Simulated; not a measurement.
**Ga2O3: one candidate of a structure search**

Aim: relax a trial structure of Ga2O3 and see where it ends.

Method: DFT PBE, scalar-relativistic, plane waves, PAW.

**1. The starting structure**

Symmetry: P3m1, No. 156, trigonal system. The conventional cell has a = 3.877 Å, b = 3.877 Å, c = 5.515 Å, α = 90.00°, β = 90.00°, γ = 120.00°. Ga (site symmetry 3m) has 1 Ga at 1.65 Å and 4 O at 2.08 to 2.30 Å as nearest neighbours. Around Ga (site symmetry 3m) lie 1 Ga at 1.65 Å and 1 O at 1.79 Å. Around O (site symmetry 3m) lie 2 Ga at 1.79 to 2.08 Å. Around O (site symmetry 3m) lie 4 O at 2.08 to 2.38 Å. O (site symmetry 3m) is surrounded by 1 O at 2.08 Å and 3 Ga at 2.30 Å.

Coordinates:

```
CELL_PARAMETERS angstrom
3.87687 0.00000 0.00000
-1.93844 3.35747 0.00000
0.00000 0.00000 5.51509
ATOMIC_POSITIONS crystal
Ga 0.33333 0.66667 0.75394
Ga 0.33333 0.66667 0.45532
O 0.33333 0.66667 0.13113
O 0.66667 0.33333 0.27908
O 0.66667 0.33333 0.65641
```

Recipe of the guess: random cell by space group and Wyckoff sites (P3m1, No. 156). Lengths come from tabulated atomic sizes and are only a guess.

**2. A first look at the guess**

Contents of input.yaml:

```yaml
crystal:
  lattice:
    - [3.87687257, 0.0, 0.0]
    - [-1.93843628, 3.35747013, 0.0]
    - [0.0, 0.0, 5.51508685]
  atoms:
    - { symbol: Ga, position: [0.33333333, 0.66666667, 0.75394465] }
    - { symbol: Ga, position: [0.33333333, 0.66666667, 0.45531764] }
    - { symbol: O, position: [0.33333333, 0.66666667, 0.13112721] }
    - { symbol: O, position: [0.66666667, 0.33333333, 0.2790794] }
    - { symbol: O, position: [0.66666667, 0.33333333, 0.65641191] }
basis:
  ecutwfc: 420
kpoints:
  mp_grid: { grid: [6, 6, 4] }
hamiltonian:
  xc: pbe
scf:
  occupations: { method: gaussian, width: 0.1 }
  lower_state_search: "off"
output:
  forces: true
  stress: true
  eigenvalues: true
```

Started as:

```bash
$ dft run input.yaml --threads 1 --pin off --max-ram 2560MiB --backend cpu --events-out ev --progress --plain --runs-dir out
```

The program printed (excerpt; [...] marks lines left out):

```text
Warning: RAYON_NUM_THREADS=1 ignored (pool sized by the plan → 1); use --threads N
[...]
Pseudopotentials: kind: paw
Pseudopotential: Ga, paw, valence charge 13, recommended cutoff 420 eV (normal), Ga.paw
Pseudopotential: O, paw, valence charge 6, recommended cutoff 420 eV (normal), O.paw
Functional definition: PBE
[...]
Crystal: 5 atoms, lattice volume = 71.787 Å³
Basis set: ecut = 420 eV, 1459 PW (Γ), exchange–correlation on 54×54×80 points (8 copies of the dense FFT grid, shifted against one another)
Bands: 27, of which v1, the nominal top of the filled ones, is band 22 counted from 1 (21 counted from 0)
Symmetry: 6 space group operations
Space group: P3m1 (ITA 156), of the structure as read, at distance tolerance 4.2e-5 Å
[...]
SCF converged after 12 iterations
Free energy (F): -9254.210936 eV
[...]
E sigma→0 (E₀):  -9254.187291 eV
Entropy (-TS):   -0.047289 eV (-9.458 meV/atom)
Fermi energy:    5.579780 eV
[...]
--- Forces (eV/Å), atoms counted from 1 ---
  atom   1  Ga     0.00000000    -0.00000000    31.04869720
  atom   2  Ga    -0.00000000    -0.00000000   -30.47870614
  atom   3  O     -0.00000000     0.00000000    -4.29423565
  atom   4  O      0.00000000     0.00000000     2.17851707
  atom   5  O      0.00000000     0.00000000     1.54575817
[...]
--- Stress (GPa, compression-positive) ---
       -1.130998       0.000000       0.000000
        0.000000      -1.130998       0.000000
        0.000000       0.000000      92.016420
  P = ⅓ Tr σ = 29.9181 GPa (299.181 kbar)
--- Band table (eV; the first three rows and the last of 24) ---
[... band rows left out ...]
[...]
```

Run time: 5 s. Hardware: 1 thread of Intel Xeon Platinum 8259CL at 2.50GHz (Skylake/Cascade Lake), shared host; peak memory 0.37 GiB.

From the probe: pressure 29.9 GPa, largest force 31.05 eV/Å, gap on this mesh none (metal). A guess like this is first relaxed loosely on the coarse mesh.

**3. Spin check on a coarse mesh**

Contents of input.yaml:

```yaml
crystal:
  lattice:
    - [3.87687257, 0.0, 0.0]
    - [-1.93843628, 3.35747013, 0.0]
    - [0.0, 0.0, 5.51508685]
  atoms:
    - { symbol: Ga, position: [0.33333333, 0.66666667, 0.75394465] }
    - { symbol: Ga, position: [0.33333333, 0.66666667, 0.45531764] }
    - { symbol: O, position: [0.33333333, 0.66666667, 0.13112721], spin: 1.0 }
    - { symbol: O, position: [0.66666667, 0.33333333, 0.2790794], spin: 1.0 }
    - { symbol: O, position: [0.66666667, 0.33333333, 0.65641191], spin: 1.0 }
basis:
  ecutwfc: 420
kpoints:
  mp_grid: { grid: [6, 6, 4] }
hamiltonian:
  xc: pbe
scf:
  occupations: { method: gaussian, width: 0.1 }
  lower_state_search: "off"
output:
  forces: true
  stress: true
  eigenvalues: true
  populations: true
magnetization:
  spin_polarized: true
```

Started as:

```bash
$ dft run input.yaml --threads 1 --pin off --max-ram 2560MiB --backend cpu --events-out ev --progress --plain --runs-dir out
```

The program printed (excerpt; [...] marks lines left out):

```text
[...]
SCF converged after 18 iterations
Magnetization: 2.0000 μB (23.0000 up, 21.0000 down)
Absolute magnetization: 2.1971 μB (∫|ρ↑−ρ↓|, with the PAW one-centre terms)
Spin contamination: 0.0237 ħ² per cell (⟨S²⟩ above its minimum at these occupations)
[...]
        0.000000      -1.826848      -0.000000
        0.000000      -0.000000      98.295098
  P = ⅓ Tr σ = 31.5471 GPa (315.471 kbar)
--- Band table (eV; the first three rows and the last of 48) ---
[...]
--- Löwdin populations: 5 sites ---
  site symbol       q [e]    m [muB]
     0     Ga     12.3025    -0.0471
     1     Ga     12.2347    -0.0815
     2      O      6.4525     0.5592
     3      O      6.2779     1.2460
     4      O      6.5533     0.3300
  spilling = 0.004069 (of n_electrons = 44.000000)
```

It took 16 s on 1 thread of Intel Xeon Platinum 8259CL at 2.50GHz (Skylake/Cascade Lake), shared host; peak memory 0.4 GiB.

Per atom:

```csv
atom,moment in the atom's sphere (μB),Löwdin electrons
Ga1,0.00,12.30
Ga2,0.00,12.23
O3,0.46,6.45
O4,1.12,6.28
O5,0.30,6.55
```

The Löwdin counts miss 0.18 of the 44 electrons, which the atomic orbitals do not span, so they are no charges.

The same cell is solved with trial moments on O. The largest site moment that stays is 1.12 μB and the cell's total 2.00 μB. 

[end of part 1 of 3]
